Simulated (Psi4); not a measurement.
# C2H3AlF2 (SMILES C=[CH][Al]([F])[F]): revPBE/def2-SVP

What is the energy change on altering one bond length of C2H3AlF2 at revPBE/def2-SVP? 

The calculation is run with Psi4 1.11.

2 further runs of the same task are left out: 2 set aside as unsound or not needed. Runs told in other sessions of the task aren't counted.

### 1 The system as given

The species is C2H3AlF2 (8 atoms), meant as a singlet with charge 0. As SMILES, `C=[CH][Al]([F])[F]`. Geometry: relaxed at PBE0-D4/def2-TZVP.

Bond lengths: C1–C2 1.335 Å, C2–Al3 1.916 Å, Al3–F4 1.642 Å, Al3–F5 1.643 Å, C1–H6 1.087 Å, C1–H7 1.088 Å, C2–H8 1.089 Å. Angles: C1–C2–Al3 120.5°, C2–Al3–F4 122.8°, C2–Al3–F5 119.7°, F4–Al3–F5 117.5°, C1–C2–H8 117.7°, Al3–C2–H8 121.8°, C2–C1–H6 122.1°, C2–C1–H7 122.3°, H6–C1–H7 115.6°.

### 2 The energy at revPBE/def2-SVP

File c2h3alf2.py:

```python
import psi4

psi4.set_memory(2200000000)
psi4.set_num_threads(1)
psi4.set_output_file('run.log', False)

m = psi4.geometry("""
0 1
C
C 1 1.334804
Al 2 1.916009 1 120.53667
F 3 1.641763 2 122.79475 1 179.96774
F 3 1.643162 4 117.51078 2 -179.99822
H 1 1.087079 2 122.06927 3 0.01278
H 1 1.088006 6 115.58383 2 -179.98659
H 2 1.088532 1 117.65169 6 -179.99284
symmetry c1
no_reorient
no_com
""")

options = {'basis': 'def2-SVP', 'puream': True, 'e_convergence': 1e-09, 'd_convergence': 1e-08, 'scf_type': 'pk', 'dft_radial_points': 99, 'dft_spherical_points': 590}
psi4.set_options(options)

e_tot, wfn = psi4.energy("revpbe", return_wfn=True)
print('E =', round(e_tot, 9))
for k, v in sorted(psi4.core.scalar_variables().items()):
    print(f'{k:45s} {v:18.10f}')
```

Command:

```bash
$ python c2h3alf2.py
```

run.log, shortened:

```text
[...]
  Running in c1 symmetry.
[...]
  Nuclear repulsion =  202.225459158216665
[...]
  Multiplicity = 1
[...]
  Nalpha       = 23
  Nbeta        = 23
[...]
    Number of basis functions: 89
[...]
   @RKS iter   1:  -519.38431622043345   -3.71178e-01   1.06298e-02 ADIIS/DIIS
[...]
   @RKS iter  12:  -519.81739529023832   -2.72848e-11   9.92428e-09 DIIS
[...]
    Orbital Energies [Eh]
    ---------------------
    Doubly Occupied:
       1A    -55.414729     2A    -24.235876     3A    -24.235816
       4A     -9.932015     5A     -9.911208     6A     -3.962216
       7A     -2.567275     8A     -2.561699     9A     -2.558569
      10A     -1.023447    11A     -1.015179    12A     -0.694408
      13A     -0.516866    14A     -0.427944    15A     -0.401526
      16A     -0.372602    17A     -0.366793    18A     -0.348835
      19A     -0.342992    20A     -0.331952    21A     -0.323685
      22A     -0.276263    23A     -0.266979
[...]
  @RKS Final Energy:  -519.81739529023832
   => Energetics <=
    Nuclear Repulsion Energy =            202.2254591582166654
    One-Electron Energy =               -1122.9517987017320593
    Two-Electron Energy =                 452.3935327706094540
    DFT Exchange-Correlation Energy =     -51.4845885173323481
    Empirical Dispersion Energy =           0.0000000000000000
    VV10 Nonlocal Energy =                  0.0000000000000000
    Total Energy =                       -519.8173952902383235
[...]
 Multipole Moments:
 ------------------------------------------------------------------------------------
     Multipole            Electronic (a.u.)      Nuclear  (a.u.)        Total (a.u.)
 ------------------------------------------------------------------------------------
 L = 1.  Multiply by 2.5417464519 to convert [e a0] to [Debye]
 Dipole X            :          0.0000900           -0.0000593            0.0000307
 Dipole Y            :         -6.2682919            6.9501113            0.6818194
 Dipole Z            :          6.1262058           -6.6322943           -0.5060885
 Magnitude           :                                                    0.8491191
[...]
```

Standard output:

```text
E = -519.81739529
CURRENT ENERGY                                   -519.8173952902
CURRENT REFERENCE ENERGY                         -519.8173952902
DD SOLVATION ENERGY                                 0.0000000000
DFT FUNCTIONAL TOTAL ENERGY                      -519.8173952902
DFT TOTAL ENERGY                                 -519.8173952902
DFT VV10 ENERGY                                     0.0000000000
DFT XC ENERGY                                     -51.4845885173
GRID ELECTRONS ALPHA                               22.9999987980
GRID ELECTRONS BETA                                22.9999987980
GRID ELECTRONS TOTAL                               45.9999975959
NUCLEAR REPULSION ENERGY                          202.2254591582
ONE-ELECTRON ENERGY                             -1122.9517987017
PCM POLARIZATION ENERGY                             0.0000000000
PE ENERGY                                           0.0000000000
SCF ITERATION ENERGY                             -519.8173952902
SCF ITERATIONS                                     12.0000000000
SCF TOTAL ENERGY                                 -519.8173952902
TWO-ELECTRON ENERGY                               452.3935327706
XC GRID RADIAL POINTS                              99.0000000000
XC GRID SPHERICAL POINTS                          590.0000000000
XC GRID TOTAL POINTS                           445572.0000000000
```

It took 16 s on 1 thread of Intel Xeon Platinum 8488C (Sapphire Rapids), shared host; peak memory 1.2 GiB.

### 3 The distorted shape: energy and forces at revPBE/def2-SVP

File input.json:

```json
{
 "schema_name": "qcschema_input",
 "schema_version": 1,
 "molecule": {
  "schema_name": "qcschema_molecule",
  "schema_version": 2,
  "symbols": ["C", "C", "Al", "F", "F", "H", "H", "H"],
  "geometry": [0.33506545, -0.88322964, 2.62010149, -0.9376651, -1.96169634, 0.7281077, -1.03668674, -0.41060914, -2.54206336, -2.56717593, -1.64516722, -4.94182657, 0.45657484, 2.26977839, -3.01903024, 1.85438825, 1.77388591, 2.26464779, 0.42822895, -1.71489811, 4.49811131, -1.90369309, -3.73577123, 1.11644641],
  "molecular_charge": 0,
  "molecular_multiplicity": 1,
  "fix_symmetry": "c1"
 },
 "driver": "gradient",
 "model": {
  "method": "revpbe",
  "basis": "def2-SVP"
 },
 "keywords": {
  "reference": "rks",
  "puream": true,
  "e_convergence": 1e-09,
  "d_convergence": 1e-08,
  "scf_type": "pk",
  "dft_radial_points": 99,
  "dft_spherical_points": 590,
  "scf_properties": ["MAYER_INDICES", "QUADRUPOLE", "DIPOLE"]
 }
}
```

Command:

```bash
$ psi4 --qcschema input.json -n 1 --memory 2200MB
```

stdout, shortened:

```text
[...]
  Running in c1 symmetry.
[...]
  Nuclear repulsion =  200.738402436213477
[...]
  Multiplicity = 1
[...]
  Nalpha       = 23
  Nbeta        = 23
[...]
    Number of basis functions: 89
[...]
   @RKS iter   1:  -519.24785011176277   -3.58533e-01   1.11114e-02 DIIS/ADIIS
[...]
   @RKS iter  13:  -519.74873110157205   -2.72848e-12   2.38304e-09 DIIS
[...]
    Orbital Energies [Eh]
    ---------------------
    Doubly Occupied:
       1A    -55.419206     2A    -24.238271     3A    -24.235844
       4A     -9.967594     5A     -9.917205     6A     -3.966273
       7A     -2.571351     8A     -2.565674     9A     -2.562751
      10A     -1.024789    11A     -1.016160    12A     -0.692497
      13A     -0.500834    14A     -0.422591    15A     -0.404236
      16A     -0.369689    17A     -0.356954    18A     -0.350005
      19A     -0.332926    20A     -0.326967    21A     -0.322331
      22A     -0.270673    23A     -0.266438
[...]
  @RKS Final Energy:  -519.74873110157205
   => Energetics <=
    Nuclear Repulsion Energy =            200.7384024362134767
    One-Electron Energy =               -1119.9059530350766636
    Two-Electron Energy =                 450.7720223925047094
    DFT Exchange-Correlation Energy =     -51.3532028952135775
    Empirical Dispersion Energy =           0.0000000000000000
    VV10 Nonlocal Energy =                  0.0000000000000000
    Total Energy =                       -519.7487311015720479
[...]
  -Total Gradient:
     Atom            X                  Y                   Z
    ------   -----------------  -----------------  -----------------
       1       -0.039542459920    -0.069589511036     0.010035179120
       2       -0.002058325759    -0.009188241027     0.011171167318
       3       -0.000940373013     0.005522982701    -0.013482256672
       4        0.011202642482     0.009195817494     0.017261853512
       5       -0.010144508016    -0.018803926958     0.004382356488
       6        0.042430470977     0.074932484619    -0.011302122068
       7       -0.006466355366    -0.003323925388    -0.013718191468
       8        0.005557240865     0.011324531667    -0.004362936394
[...]
```

The result, in JSON:

```text
{
 "driver": "gradient",
 "model": {
  "method": "revpbe",
  "basis": "def2-SVP"
 },
 "success": true,
 "return_result": [-0.03954245992000818, -0.06958951103561434, 0.010035179119727816, -0.002058325759151977, -0.009188241027109668, 0.01117116731831358, -0.0009403730125474097, 0.0055229827011214, -0.013482256672184195, 0.011202642482329522, 0.00919581749355497, 0.01726185351232215, -0.010144508015623138, -0.01880392695827801, 0.004382356487510279, 0.042430470976547105, 0.07493248461938565, -0.011302122067651538, -0.006466355365888347, -0.0033239253884718017, -0.013718191467540553, 0.005557240865271512, 0.011324531666582122, -0.004362936393709604],
 "properties": {
  "calcinfo_nbasis": 89,
  "calcinfo_nmo": 89,
  "calcinfo_nalpha": 23,
  "calcinfo_nbeta": 23,
  "calcinfo_natom": 8,
  "nuclear_repulsion_energy": 200.73840243621348,
  "return_energy": -519.748731101572,
  "return_gradient": [-0.03954245992000818, -0.06958951103561434, 0.010035179119727816, -0.002058325759151977, -0.009188241027109668, 0.01117116731831358, -0.0009403730125474097, 0.0055229827011214, -0.013482256672184195, 0.011202642482329522, 0.00919581749355497, 0.01726185351232215, -0.010144508015623138, -0.01880392695827801, 0.004382356487510279, 0.042430470976547105, 0.07493248461938565, -0.011302122067651538, -0.006466355365888347, -0.0033239253884718017, -0.013718191467540553, 0.005557240865271512, 0.011324531666582122, -0.004362936393709604],
  "scf_one_electron_energy": -1119.9059530350767,
  "scf_two_electron_energy": 450.7720223925047,
  "scf_xc_energy": -51.35320289521358,
  "scf_dipole_moment": [-0.03333809461477588, -0.44357059526303555, 0.7435603492574341],
  "scf_total_energy": -519.748731101572,
  "scf_total_gradient": [-0.03954245992000818, -0.06958951103561434, 0.010035179119727816, -0.002058325759151977, -0.009188241027109668, 0.01117116731831358, -0.0009403730125474097, 0.0055229827011214, -0.013482256672184195, 0.011202642482329522, 0.00919581749355497, 0.01726185351232215, -0.010144508015623138, -0.01880392695827801, 0.004382356487510279, 0.042430470976547105, 0.07493248461938565, -0.011302122067651538, -0.006466355365888347, -0.0033239253884718017, -0.013718191467540553, 0.005557240865271512, 0.011324531666582122, -0.004362936393709604],
  "scf_iterations": 13
 }
}
```

It took 21 s on 1 thread of Intel Xeon Platinum 8488C (Sapphire Rapids), shared host; peak memory 1.2 GiB.

### 4 Results

At revPBE/def2-SVP:

| quantity | value |
| --- | --- |
| first shape: total energy | -519.81740 Eh |
| first shape: dipole moment | 2.16 D |
| first shape: HOMO energy | -7.26 eV |
| first shape: LUMO energy | -2.01 eV |
| first shape: HOMO–LUMO gap | 5.25 eV |
| distorted shape: total energy | -519.74873 Eh |
| distorted shape: dipole moment | 2.20 D |
| distorted shape: HOMO energy | -7.25 eV |
| distorted shape: LUMO energy | -2.05 eV |
| distorted shape: HOMO–LUMO gap | 5.20 eV |
| distorted shape: largest force on an atom | 4.466 eV/Å |
| energy change with the C1–H6 bond stretched from 1.087 to 1.631 Å | 1.868 eV |

With the C1–H6 bond stretched from 1.087 to 1.631 Å the energy rises by 1.87 eV (43 kcal/mol). The first shape isn't relaxed at this level, so the change isn't measured from a minimum.
